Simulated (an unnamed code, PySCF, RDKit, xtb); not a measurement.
# Which structure has the formula C3H8AlLi?, part 2 of 3

Given the formula C3H8AlLi and nothing else, which arrangement of the atoms is the most stable in the gas at 298.15 K, and what are its properties?

xtb, the unnamed code and PySCF; isolated molecules. Earlier steps stand in the parts before.

## (7) Ranking at r2SCAN-D4/def2-SVP

```csv
label,spin,r2SCAN-D4/def2-SVP (kcal/mol),"r2SCAN-D4/def2-SVP, relaxed (kcal/mol)",time,note
c156ar,singlet,-9.2,0.0,5.4 s,
c995c,singlet,0.0,2.8,80 s,rearranged to [H]1[CH2]2[AlH2]3[CH]4[CH2][Li]1423 ‡
c462ar,singlet,-4.3,5.0,11 s,
c168ar,singlet,-0.3,8.9,6.3 s,H-bridged
c034ar,singlet,0.8,10.0,8.4 s,H-bridged
c090ar,singlet,10.3,19.5,6 s,
```

‡ marks the bonded skeleton alone, with all bonds drawn single: no Lewis structure was assigned that passes a check against the bond lengths.

c156ar: Bond lengths: C1–Al4 1.894 Å, C2–Al4 1.982 Å, C3–Al4 1.982 Å, C1–Li5 1.990 Å, C1–H6 1.110 Å, C1–H7 1.110 Å, C2–H8 1.104 Å, C2–H9 1.106 Å, C2–H10 1.106 Å, C3–H11 1.104 Å, C3–H12 1.106 Å, C3–H13 1.106 Å. Some angles: C1–Al4–C2 122.2°, C1–Al4–C3 122.2°, C2–Al4–C3 115.2°, Al4–C1–Li5 112.7°, Al4–C1–H6 115.6°, Al4–C1–H7 115.6°, Li5–C1–H6 100.8°, Li5–C1–H7 101.0°, Al4–C2–H8 113.7°, Al4–C2–H9 111.1°.

c995c: Bond lengths: C2–C3 1.353 Å, C1–Al4 2.085 Å, C2–Al4 2.078 Å, C1–Li5 2.031 Å, C2–Li5 2.136 Å, Al4–Li5 2.544 Å, C1–H6 1.112 Å, C1–H7 1.102 Å, C1–H8 1.114 Å, C2–H9 1.104 Å, C3–H10 1.099 Å, C3–H11 1.111 Å, Al4–H12 1.606 Å, Al4–H13 1.609 Å. Some angles: C3–C2–Al4 129.7°, C3–C2–Li5 75.0°, Al4–C2–Li5 74.3°, C1–Al4–C2 103.7°, C1–Al4–Li5 50.9°, C2–Al4–Li5 53.9°, Al4–C1–Li5 76.3°, C1–Li5–C2 103.6°, C1–Li5–Al4 52.8°, C2–Li5–Al4 51.8°.

c462ar: Bond lengths: C1–C2 1.563 Å, C1–Al4 2.064 Å, C2–Al4 1.943 Å, C3–Al4 2.049 Å, C1–Li5 2.085 Å, C3–Li5 2.136 Å, Al4–Li5 2.481 Å, C1–H6 1.102 Å, C1–H7 1.119 Å, C2–H8 1.099 Å, C2–H9 1.100 Å, Al4–H10 1.595 Å, C3–H11 1.103 Å, C3–H12 1.112 Å, C3–H13 1.114 Å. Some angles: C1–C2–Al4 71.2°, C2–C1–Al4 63.0°, C2–C1–Li5 118.3°, Al4–C1–Li5 73.5°, C1–Al4–C2 45.8°, C1–Al4–C3 104.0°, C1–Al4–Li5 53.7°, C2–Al4–C3 114.5°, C2–Al4–Li5 89.7°, C3–Al4–Li5 55.3°.

c168ar: Bond lengths: C1–C2 1.528 Å, C1–C3 1.550 Å, C1–Al4 2.070 Å, C3–Al4 1.947 Å, C1–Li5 2.145 Å, C2–Li5 2.124 Å, C1–H6 1.102 Å, C2–H7 1.105 Å, C2–H8 1.112 Å, C2–H9 1.119 Å, C3–H10 1.101 Å, C3–H11 1.099 Å, Al4–H12 1.591 Å, Al4–H13 1.667 Å. Some angles: C1–C2–Li5 69.8°, C2–C1–C3 113.8°, C2–C1–Al4 131.6°, C2–C1–Li5 68.3°, C3–C1–Al4 63.2°, C3–C1–Li5 116.9°, Al4–C1–Li5 71.7°, C1–C3–Al4 71.6°, C1–Al4–C3 45.3°. H13 bridges Al4 and Li5 (1.667 and 1.828 Å).

## (8) Vibrations and thermal terms

The lowest few in one piece go on as finalists (c168ar, c034ar, c090ar drop out). Harmonic vibrations at r2SCAN-D4/def2-SVP test each finalist and give the zero-point energy and the thermal terms. The first, c156ar:

The input, input.yaml:

```yaml
crystal:
  periodic: [false, false, false]
  atoms:
    - {symbol: C, position_ang: [-1.700498, 0.445460, -0.782661]}
    - {symbol: C, position_ang: [-0.465870, -0.578032, 2.207465]}
    - {symbol: C, position_ang: [1.542891, -0.503409, -0.468223]}
    - {symbol: Al, position_ang: [-0.283250, -0.255154, 0.260572]}
    - {symbol: Li, position_ang: [-1.760728, 2.434831, -0.758527]}
    - {symbol: H, position_ang: [-2.722989, 0.201822, -0.426786]}
    - {symbol: H, position_ang: [-1.637052, 0.247982, -1.872739]}
    - {symbol: H, position_ang: [-1.478418, -0.375754, 2.597353]}
    - {symbol: H, position_ang: [-0.230392, -1.628512, 2.460603]}
    - {symbol: H, position_ang: [0.242509, 0.031876, 2.798667]}
    - {symbol: H, position_ang: [1.631688, -0.247808, -1.538247]}
    - {symbol: H, position_ang: [2.294918, 0.096456, 0.077589]}
    - {symbol: H, position_ang: [1.873007, -1.553748, -0.363028]}
basis:
  gaussian:
    orbitals: def2-SVP
scf:
  lower_state_search: off
hamiltonian:
  xc: {name: r2SCAN}
  dispersion: d4
phonons: {}
```

Command:

```sh
$ dft run input.yaml --threads 2 --pin off --max-ram 4350MiB --events-out events.jsonl --progress --plain --runs-dir runs
```

Log, cut to the lines that bear on the results:

```text
Warning: RAYON_NUM_THREADS=2 ignored (pool sized by the plan → 2); use --threads N
Functional definition: r2SCAN
  name "r2SCAN"
[...]
1267 factors; their error is unknown
[...]
mean field -10035.51920325 eV, -368.7985284003 hartree, gradient 3.1e-6 eV, S^2 0.000000; 0 other end points of the search recorded, 0 dependent functions left out
[...]
reference -10035.51922200 eV, -368.7985290892 hartree; 21, 21 occupied and 88, 88 virtual orbitals, 1267 factors
[...]
Atom 12 at     1.873007    -1.553748    -0.363028 Å, force    -0.000622     0.002243    -0.000121 eV/Å
Dipole moment:    -0.390760     1.321260    -0.247477 e Å
Vibrations: 56.59 74.95 84.52 114.13 162.21 177.04 228.59 449.58 513.36 546.66 550.99 574.40 603.01 632.37 645.91 695.84 738.05 793.31 1189.01 1190.95 1311.91 1420.87 1424.10 1429.48 1434.57 2995.32 3003.20 3004.87 3074.13 3088.43 3089.84 3110.24 3110.39 cm⁻¹, zero-point energy 2.573840 eV
Checks for a lower state left out: stability, starts, cluster_reference, orbital_swaps, neighbouring_geometries, increment
```

Wall time 2.7 min (2 threads of Arm Neoverse V2, shared host).

## (9) Zero-point energy and free-energy terms

At 298.15 K and 1 atm, ideal gas, rigid rotor and harmonic oscillator:

```csv
label,SMILES,spin,point group,lowest mode (cm⁻¹),zero-point (kcal/mol),G − E (kcal/mol)
c156ar,[Li][CH2][Al]([CH3])[CH3],singlet,Cs,57,59.4,38.1
c995c,[H]1[CH2]2[AlH2]3[CH]4[CH2][Li]1423 ‡,singlet,C1,58,57.5,37.3
c462ar,[H]1[Li]23[CH3][AlH]24[CH2][CH]134 ‡,singlet,C1,129,59.5,40.1
```

Chiral structures get −RT ln 2 for their mirror image.

‡ marks the bonded skeleton alone, with all bonds drawn single: no Lewis structure was assigned that passes a check against the bond lengths.

## (10) Energies at the top level

Each finalist gets a single point at CCSD(T)/def2-SVP + MP2/def2-TZVPP - MP2/def2-SVP.

c156ar, CCSD(T)/def2-SVP:

The input, input.yaml:

```yaml
crystal:
  periodic: [false, false, false]
  atoms:
    - symbol: C
      position_ang: [-1.700498, 0.445460, -0.782661]
    - symbol: C
      position_ang: [-0.465870, -0.578032, 2.207465]
    - symbol: C
      position_ang: [1.542891, -0.503409, -0.468223]
    - symbol: Al
      position_ang: [-0.283250, -0.255154, 0.260572]
    - symbol: Li
      position_ang: [-1.760728, 2.434831, -0.758527]
    - symbol: H
      position_ang: [-2.722989, 0.201822, -0.426786]
    - symbol: H
      position_ang: [-1.637052, 0.247982, -1.872739]
    - symbol: H
      position_ang: [-1.478418, -0.375754, 2.597353]
    - symbol: H
      position_ang: [-0.230392, -1.628512, 2.460603]
    - symbol: H
      position_ang: [0.242509, 0.031876, 2.798667]
    - symbol: H
      position_ang: [1.631688, -0.247808, -1.538247]
    - symbol: H
      position_ang: [2.294918, 0.096456, 0.077589]
    - symbol: H
      position_ang: [1.873007, -1.553748, -0.363028]
basis:
  gaussian: {orbitals: def2-SVP}
correlation: {method: ccsd_t, frozen_orbitals: {Al: 5, Li: 0, C: 1, H: 0}}
magnetization: {spin_polarized: false}
```

Command:

```sh
$ dft run input.yaml --threads 2 --pin off --max-ram 4350MiB --events-out events.jsonl --progress --plain --runs-dir runs
```

Log, cut to the lines that bear on the results:

```text
Warning: RAYON_NUM_THREADS=2 ignored (pool sized by the plan → 2); use --threads N
Functional definition: HF
  name "HF"
[...]
1149 factors; integrals over basis functions are off by at most 1.2e-3 eV
[...]
mean field -9998.76876794 eV, -367.4479748128 hartree, gradient 8.3e-6 eV, S^2 0.000000; 0 other end points of the search recorded, 0 dependent functions left out
8 core orbitals not correlated: weight in the atoms' cores, before any rotation towards them, 1.000 or more for the frozen orbitals, at most 0.000 for the correlated occupied ones
reference -9998.76876794 eV, -367.4479748128 hartree; 13, 13 occupied and 88, 88 virtual orbitals, 1149 factors
second order -14.04382195 eV of doubles, -0.00000000 eV of singles
cycle   1  -15.04251116 eV  change    -1.0e0 eV  update   8.4e-2
[...]
cycle  11  -15.51497891 eV  change   -1.4e-5 eV  update   1.4e-5
perturbative correction -0.47156281 eV, -0.0173296135 hartree
Total energy: -10014.75530966 eV, -368.0354693849 hartree
```

It took 8.7 s on 2 threads of Arm Neoverse V2, shared host.

## (11) c156ar at MP2/def2-TZVPP

input.yaml: that of step 10 with these lines changed.

```diff
@@ -1 +1,3 @@
+basis:
+  gaussian: {orbitals: def2-TZVPP}
 crystal:
@@ -29,5 +31,2 @@
       position_ang: [1.873007, -1.553748, -0.363028]
-basis:
-  gaussian: {orbitals: def2-SVP}
-correlation: {method: ccsd_t, frozen_orbitals: {Al: 5, Li: 0, C: 1, H: 0}}
-magnetization: {spin_polarized: false}
+correlation: {method: mp2, frozen_orbitals: {Al: 5, Li: 0, C: 1, H: 0}}
```

Command:

```sh
$ dft run input.yaml --threads 2 --pin off --max-ram 4350MiB --events-out events.jsonl --progress --plain --runs-dir runs
```

Log, cut to the lines that bear on the results:

```text
Warning: RAYON_NUM_THREADS=2 ignored (pool sized by the plan → 2); use --threads N
Functional definition: HF
  name "HF"
[...]
1560 factors; integrals over basis functions are off by at most 1.3e-3 eV
[...]
mean field -10004.79611281 eV, -367.6694756514 hartree, gradient 7.0e-6 eV, S^2 0.000000; 0 other end points of the search recorded, 0 dependent functions left out
8 core orbitals not correlated: weight in the atoms' cores, before any rotation towards them, 1.000 or more for the frozen orbitals, at most 0.000 for the correlated occupied ones
reference -10004.79611281 eV, -367.6694756514 hartree; 13, 13 occupied and 245, 245 virtual orbitals, 1560 factors
second order -18.15877207 eV of doubles, -0.00000000 eV of singles
Total energy: -10022.95488488 eV, -368.3367982166 hartree
```

It took 5.4 s on 2 threads of Arm Neoverse V2, shared host.

## (12) c995c at CCSD(T)/def2-SVP

The input, input.yaml:

```yaml
crystal:
  periodic: [false, false, false]
  atoms:
    - {symbol: C, position_ang: [-2.035190, 0.361132, -0.448024]}
    - {symbol: C, position_ang: [1.097638, 0.149001, 0.481970]}
    - {symbol: C, position_ang: [1.154939, -1.180274, 0.728237]}
    - {symbol: Al, position_ang: [-0.160953, 1.210861, -0.785353]}
    - {symbol: Li, position_ang: [-0.888800, -0.395313, 1.048168]}
    - {symbol: H, position_ang: [-2.203189, -0.717002, -0.662920]}
    - {symbol: H, position_ang: [-2.600444, 0.871557, -1.244469]}
    - {symbol: H, position_ang: [-2.619660, 0.610669, 0.467053]}
    - {symbol: H, position_ang: [1.926529, 0.715372, 0.940499]}
    - {symbol: H, position_ang: [1.948636, -1.679614, 1.302336]}
    - {symbol: H, position_ang: [0.420088, -1.888779, 0.289060]}
    - {symbol: H, position_ang: [0.272862, 0.903389, -2.300701]}
    - {symbol: H, position_ang: [-0.217897, 2.739830, -0.288059]}
basis:
  gaussian:
    orbitals: def2-SVP
correlation:
  method: ccsd_t
  frozen_orbitals: {Al: 5, Li: 0, C: 1, H: 0}
```

Command:

```sh
$ dft run input.yaml --threads 2 --pin off --max-ram 4350MiB --events-out events.jsonl --progress --plain --runs-dir runs
```

Log, cut to the lines that bear on the results:

```text
Warning: RAYON_NUM_THREADS=2 ignored (pool sized by the plan → 2); use --threads N
Functional definition: HF
  name "HF"
[...]
1141 factors; integrals over basis functions are off by at most 1.4e-3 eV
[...]
mean field -9998.79727878 eV, -367.4490225669 hartree, gradient 4.8e-6 eV, S^2 0.000000; 0 other end points of the search recorded, 0 dependent functions left out
8 core orbitals not correlated: weight in the atoms' cores, before any rotation towards them, 1.000 or more for the frozen orbitals, at most 0.000 for the correlated occupied ones
reference -9998.79727878 eV, -367.4490225669 hartree; 13, 13 occupied and 88, 88 virtual orbitals, 1141 factors
second order -13.90691221 eV of doubles, -0.00000000 eV of singles
cycle   1  -14.95151132 eV  change    -1.0e0 eV  update   8.9e-2
[...]
cycle   9  -15.50436567 eV  change    1.3e-5 eV  update   2.3e-5
perturbative correction -0.49620099 eV, -0.0182350500 hartree
Total energy: -10014.79784543 eV, -368.0370325459 hartree
```

It took 7.8 s on 2 threads of Arm Neoverse V2, shared host.

## (13) Putting it together

Energies in kcal/mol from c156ar; G adds the thermal terms to the CCSD(T)/def2-SVP + MP2/def2-TZVPP - MP2/def2-SVP energy.

```csv
label,SMILES,spin,"r2SCAN-D4/def2-SVP, relaxed",HF/def2-SVP,MP2/def2-SVP,CCSD(T)/def2-SVP + MP2/def2-TZVPP - MP2/def2-SVP,G,share at equilibrium,T1
c156ar,[Li][CH2][Al]([CH3])[CH3],singlet,0.0,0.0,0.0,0.0,0.0,98.3 %,0.012
c995c,[H]1[CH2]2[AlH2]3[CH]4[CH2][Li]1423 ‡,singlet,2.8,-0.7,2.5,3.1,2.4,1.7 %,0.011
c462ar,[H]1[Li]23[CH3][AlH]24[CH2][CH]134 ‡,singlet,5.0,10.9,6.6,8.4,10.4,< 0.1 %,0.010
```

‡ marks the bonded skeleton alone, with all bonds drawn single: no Lewis structure was assigned that passes a check against the bond lengths.

Lowest found: c156ar, `[Li][CH2][Al]([CH3])[CH3]`, a singlet of point group Cs. Bond lengths: C1–Al4 1.894 Å, C2–Al4 1.982 Å, C3–Al4 1.982 Å, C1–Li5 1.990 Å, C1–H6 1.110 Å, C1–H7 1.110 Å, C2–H8 1.104 Å, C2–H9 1.106 Å, C2–H10 1.106 Å, C3–H11 1.104 Å, C3–H12 1.106 Å, C3–H13 1.106 Å. Some angles: C1–Al4–C2 122.2°, C1–Al4–C3 122.2°, C2–Al4–C3 115.2°, Al4–C1–Li5 112.7°, Al4–C1–H6 115.6°, Al4–C1–H7 115.6°, Li5–C1–H6 100.8°, Li5–C1–H7 101.0°, Al4–C2–H8 113.7°, Al4–C2–H9 111.1°.

```xyz
13

C    -1.7005    0.4455   -0.7827
C    -0.4659   -0.5780    2.2075
C     1.5429   -0.5034   -0.4682
Al   -0.2833   -0.2552    0.2606
Li   -1.7607    2.4348   -0.7585
H    -2.7230    0.2018   -0.4268
H    -1.6371    0.2480   -1.8727
H    -1.4784   -0.3758    2.5974
H    -0.2304   -1.6285    2.4606
H     0.2425    0.0319    2.7987
H     1.6317   -0.2478   -1.5382
H     2.2949    0.0965    0.0776
H     1.8730   -1.5537   -0.3630
```

## (14) Density, orbitals and dipole (PBE0/def2-TZVPD)

The input, input.yaml:

```yaml
crystal:
  periodic: [false, false, false]
  atoms:
    - {symbol: C, position_ang: [-1.700498, 0.445460, -0.782661]}
    - {symbol: C, position_ang: [-0.465870, -0.578032, 2.207465]}
    - {symbol: C, position_ang: [1.542891, -0.503409, -0.468223]}
    - {symbol: Al, position_ang: [-0.283250, -0.255154, 0.260572]}
    - {symbol: Li, position_ang: [-1.760728, 2.434831, -0.758527]}
    - {symbol: H, position_ang: [-2.722989, 0.201822, -0.426786]}
    - {symbol: H, position_ang: [-1.637052, 0.247982, -1.872739]}
    - {symbol: H, position_ang: [-1.478418, -0.375754, 2.597353]}
    - {symbol: H, position_ang: [-0.230392, -1.628512, 2.460603]}
    - {symbol: H, position_ang: [0.242509, 0.031876, 2.798667]}
    - {symbol: H, position_ang: [1.631688, -0.247808, -1.538247]}
    - {symbol: H, position_ang: [2.294918, 0.096456, 0.077589]}
    - {symbol: H, position_ang: [1.873007, -1.553748, -0.363028]}
basis:
  gaussian: {orbitals: def2-TZVPD}
hamiltonian: {xc: {name: PBE0}}
output: {forces: true, orbitals: {seedname: orbitals}}
```

Command:

```sh
$ dft run input.yaml --threads 2 --pin off --max-ram 4350MiB --events-out events.jsonl --progress --plain --runs-dir runs
```

Log, cut to the lines that bear on the results:

```text
Warning: RAYON_NUM_THREADS=2 ignored (pool sized by the plan → 2); use --threads N
Functional definition: PBE0
  name "PBE0"
[...]
1389 factors; their error is unknown
[...]
mean field -10036.82729274 eV, -368.8465998021 hartree, gradient 2.2e-5 eV, S^2 0.000000; 0 other end points of the search recorded, 0 dependent functions left out
[...]
reference -10036.82734728 eV, -368.8466018067 hartree; 21, 21 occupied and 222, 222 virtual orbitals, 1389 factors
[...]
Atom 8 at    -0.230392    -1.628512     2.460603 Å, force    -0.064703     0.269102    -0.088749 eV/Å
Atom 9 at     0.242509     0.031876     2.798667 Å, force    -0.189663    -0.144511    -0.181040 eV/Å
Atom 10 at     1.631688    -0.247808    -1.538247 Å, force    -0.046320    -0.060627     0.295043 eV/Å
Atom 11 at     2.294918     0.096456     0.077589 Å, force    -0.224946    -0.143165    -0.140088 eV/Å
Atom 12 at     1.873007    -1.553748    -0.363028 Å, force    -0.108854     0.269931    -0.024415 eV/Å
Dipole moment:    -0.375559     1.290159    -0.237161 e Å
```

It took 8.4 s on 2 threads of Arm Neoverse V2, shared host; peak memory 0.67 GiB.

[end of part 2 of 3]
